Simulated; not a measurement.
# CsSn3: candidate structures, part 4 of 4

2 trial structures of CsSn3 are relaxed, then compared.

DFT PBE, scalar-relativistic, plane waves, PAW.

## (9) Changing settings: ecutwfc 51.4 Ry

File input.yaml:

```yaml
crystal:
  lattice:
    - [5.9669300749, 0.0, 0.0]
    - [-2.9834650375, 5.1675130274, 0.0]
    - [0.0, 0.0, 6.7503838961]
  atoms:
    - { symbol: Cs, position: [0.0, 0.0, 0.0] }
    - { symbol: Sn, position: [0.0, 0.0, 0.5] }
    - { symbol: Sn, position: [0.3333333333, 0.6666666667, 0.0] }
    - { symbol: Sn, position: [0.6666666667, 0.3333333333, 0.0] }
basis:
  ecutwfc: "51.4 Ry"
kpoints:
  mp_grid: { grid: [12, 12, 8] }
hamiltonian:
  xc: pbe
scf:
  occupations: { method: gaussian, width: 0.1 }
output:
  forces: true
  eigenvalues: true
  stress: true
```

Command:

```bash
> dft run input.yaml --threads 1 --pin off --max-ram 2560MiB --backend cpu --events-out ev --progress --plain --runs-dir out
```

The log of the run:

```text
Warning: RAYON_NUM_THREADS=1 ignored (pool sized by the plan → 1); use --threads N
Engine: dft, aarch64-unknown-linux-gnu
Pseudopotentials: kind: paw
Pseudopotential: Cs, paw, valence charge 9, recommended cutoff 420 eV (normal), Cs.paw
Pseudopotential: Sn, paw, valence charge 14, recommended cutoff 420 eV (normal), Sn.paw
Functional definition: PBE
  parameter kappa = 0.804
  parameter beta = 0.06672455060314922
  exchange = pbe_x(kappa = kappa, mu = beta*pi^2/3)
  correlation = pbe_c(beta = beta)
Crystal: 4 atoms, lattice volume = 208.143 Å³
Basis set: ecut = 699.3326265218916 eV, 8795 PW (Γ), exchange–correlation on 108×108×120 points (8 copies of the dense FFT grid, shifted against one another)
Bands: 31, of which v1, the nominal top of the filled ones, is band 26 counted from 1 (25 counted from 0)
Symmetry: 24 space group operations
Space group: P6/mmm (ITA 191), of the structure as read, at distance tolerance 5.9e-5 Å
k-points: 95 of 1152
Non-local potential: Cs, projectors of the file, l = 0: 3, l = 1: 2, l = 2: 2, l = 3: 2
Non-local potential: Sn, projectors of the file, l = 0: 2, l = 1: 2, l = 2: 2, l = 3: 2
PAW form: soft (Blöchl's): semilocal exchange-correlation on the pseudo side does not see the compensation charge
PAW one-centre angular grid: Cs, 194 points (default); XC on 64 Gauss nodes
PAW one-centre angular grid: Sn, 590 points (default); XC on 64 Gauss nodes
Initial density: superposition of atomic densities (neutral atoms: chi_scale 0, normalization atom), corrected by the library's trained network
Initial wavefunctions: pseudopotential atomic-orbital guess
Functional: x = pbe(κ = 0.804, μ = 0.2195149727645171), c = pbe(β = 0.06672455060314922)
SCF iter   1: F=—  HF=-23739.541913 eV  |F-HF|=—  |Δ(HF+E_count)|=         —  Δρ=5.07e-3  dr2=2.07e-1  ethr=1.77e-3  ⟨swp⟩=8.5  Hψ=14477  notcnv=0
preconditioner: auto → LDOS  [metal: Δε(μ)=0.007 eV  Ē_g=6.611 eV  σ=0.100 eV  W_gap=0.04  n_scr=28 (ndim 8)  ℏωp=11.2 eV  f_vac=0.132  D(μ)=4.56/eV (n_scr^D=22)  β→1.0]
SCF iter   2: F=—  HF=-23739.504880 eV  |F-HF|=—  |Δ(HF+E_count)|=   3.70e-2  Δρ=2.19e-3  dr2=2.02e-2  ethr=4.06e-4  ⟨swp⟩=2.1  Hψ=4407  notcnv=0
SCF iter   3: F=—  HF=-23739.505637 eV  |F-HF|=—  |Δ(HF+E_count)|=   7.57e-4  Δρ=5.28e-4  dr2=2.05e-3  ethr=3.96e-5  ⟨swp⟩=2.0  Hψ=3801  notcnv=0
SCF iter   4: F=—  HF=-23739.505627 eV  |F-HF|=—  |Δ(HF+E_count)|=   1.02e-5  Δρ=2.24e-4  dr2=1.58e-4  ethr=4.03e-6  ⟨swp⟩=2.2  Hψ=5350  notcnv=0
SCF iter   5: F=—  HF=-23739.505595 eV  |F-HF|=—  |Δ(HF+E_count)|=   3.23e-5  Δρ=6.62e-5  dr2=8.15e-6  ethr=3.09e-7  ⟨swp⟩=2.5  Hψ=4926  notcnv=0
SCF iter   6: F=—  HF=-23739.505578 eV  |F-HF|=—  |Δ(HF+E_count)|=   1.64e-5  Δρ=1.29e-5  dr2=4.41e-7  ethr=1.60e-8  ⟨swp⟩=2.0  Hψ=5324  notcnv=0
SCF iter   7: F=-23739.505578 eV  HF=-23739.505578 eV  |F-HF|=2.52e-8  |Δ(HF+E_count)|=   2.53e-7  Δρ=3.40e-6  dr2=6.69e-8  ethr=1.96e-10  ⟨swp⟩=8.8  Hψ=14655  notcnv=0
SCF 1 converged in 7 iterations: F = -23739.505578 eV  dr2 = 6.69e-8
SCF converged after 7 iterations
Free energy (F): -23739.505578 eV
Harris-Foulkes:  -23739.505578 eV  (|F-HF|=2.52e-8)
Internal energy: -23739.483598 eV  (E = F + TS)
E sigma→0 (E₀):  -23739.494588 eV
Entropy (-TS):   -0.021980 eV (-5.495 meV/atom)
Fermi energy:    4.205983 eV
--- Per-component energies (eV) ---
  E_band       = -580.427365
  E_kinetic    = 696.744562
  E_local      = -4704.407024  (includes V_loc(G=0)·N_el)
  E_nonlocal   = -68.302256
  E_hartree    = 2490.280051
  E_xc         = -1319.164081
  E_vxc        = -409.934245  (∫ρ·V_xc dr)
  E_paw        = -17468.503840  (= ΣΔE_a)
  E_vpaw       = -1075.095275  (= ΣTr[D̂ρ^β])
  E_aug_tail   = -0.000000  (compensation charges beyond the density's cutoff)
  E_ewald      = -3366.131011
  E_smearing   = -0.021980  (= −TS)
  E_closure    = 0.000000  (closes the sum)
  Σ components = -23739.505578   (vs F -23739.505578, Δ=0.00e0)
--- Forces (eV/Å), atoms counted from 1 ---
  atom   1  Cs     0.00000000     0.00000000     0.00000000
  atom   2  Sn     0.00000000    -0.00000000     0.00000000
  atom   3  Sn     0.00000000     0.00000000     0.00000000
  atom   4  Sn    -0.00000000    -0.00000000     0.00000000
  max |Σ_I F_I| component: 1.97e-31 eV/Å
--- Stress (GPa, compression-positive) ---
       -0.000098      -0.000000       0.000000
       -0.000000      -0.000098       0.000000
        0.000000       0.000000       0.012635
  P = ⅓ Tr σ = 0.0041 GPa (0.041 kbar)
--- Band table (eV; the first three rows and the last of 95) ---
  k-point 0: bands = ["-17.9094", "-17.7965", "-17.7965", "-17.7616", "-17.7616", "-17.6687", "-17.3355", "-17.3355", "-17.3333", "-17.3191", "-17.3191", "-17.3159", "-17.3113", "-17.3113", "-17.2857", "-17.2857", "-4.9567", "-4.9054", "-4.9054", "-3.7050", "-2.5880", "-0.7982", "2.4038", "2.4038", "3.3197", "4.6784", "4.6784", "5.7499", "6.1979", "7.3337", "7.3337"]
  k-point 1: bands = ["-17.9007", "-17.7965", "-17.7965", "-17.7616", "-17.7616", "-17.6775", "-17.3355", "-17.3355", "-17.3337", "-17.3191", "-17.3191", "-17.3159", "-17.3113", "-17.3113", "-17.2857", "-17.2857", "-5.0012", "-4.9047", "-4.9047", "-3.6921", "-2.4960", "-0.7971", "2.4063", "2.4063", "3.2965", "4.6345", "4.6345", "5.3659", "6.1685", "7.2409", "7.2409"]
  k-point 2: bands = ["-17.8763", "-17.7965", "-17.7965", "-17.7616", "-17.7616", "-17.7023", "-17.3355", "-17.3355", "-17.3345", "-17.3191", "-17.3191", "-17.3159", "-17.3113", "-17.3113", "-17.2857", "-17.2857", "-5.0970", "-4.9028", "-4.9028", "-3.6686", "-2.2681", "-0.7946", "2.4123", "2.4123", "3.2587", "4.5361", "4.5361", "4.6198", "6.1004", "7.1465", "7.1465"]
  k-point 94: bands = ["-17.8166", "-17.7964", "-17.7964", "-17.7649", "-17.7617", "-17.7617", "-17.3535", "-17.3535", "-17.3385", "-17.3235", "-17.3235", "-17.3093", "-17.3085", "-17.2891", "-17.2891", "-17.2535", "-5.3086", "-5.3086", "-5.1782", "-1.9096", "-1.9096", "-1.8575", "2.0929", "3.0589", "3.0589", "3.7502", "5.3764", "5.3764", "5.5831", "5.5831", "8.1603"]
```

Run time: 74 s. Hardware: 1 thread of Arm Neoverse V2, shared host; peak memory 1.2 GiB.

```tsv
run	ending	energy change	pressure (GPa)	gap (eV)	force (eV/Å)	cycles	time
step 8	converged	0	0.0	0.00	0.00	-	77 s
variant	converged	-0.5 meV/atom	0.0	0.00	0.00	7	74 s
```

Changing the cutoff moves the energy by -0.5 meV/atom. More plane waves (699.333 against 420 eV) lower the energy, so the reference carries about that much basis error.

## (10) What came out

This closing draws on all 4 parts.

Formation energies count from the elements, computed with the same settings in runs not shown here.

| candidate | start | space group at the end | atoms | volume (Å³/atom) | energy above the lowest (meV/atom) | gap on the mesh (eV) | formation energy (eV/atom) |
| --- | --- | --- | --- | --- | --- | --- | --- |
| A | Cu3Au (L1_2) type (Pm-3m, No. 221) | Pm-3m | 4 | 33.87 | 0.0 | 0.00 | +0.211 |
| B | anti-Li3N type (P6/mmm, No. 191) | P6/mmm | 4 | 52.04 | 766.4 | 0.00 | +0.977 |

A (Pm-3m) is lowest, 766 meV/atom under B. Other structures, not tried here, may lie lower. The lowest formation energy here, +0.21 eV/atom, is positive, so the elements lie lower than the structures tried; another structure of the compound can lie lower.
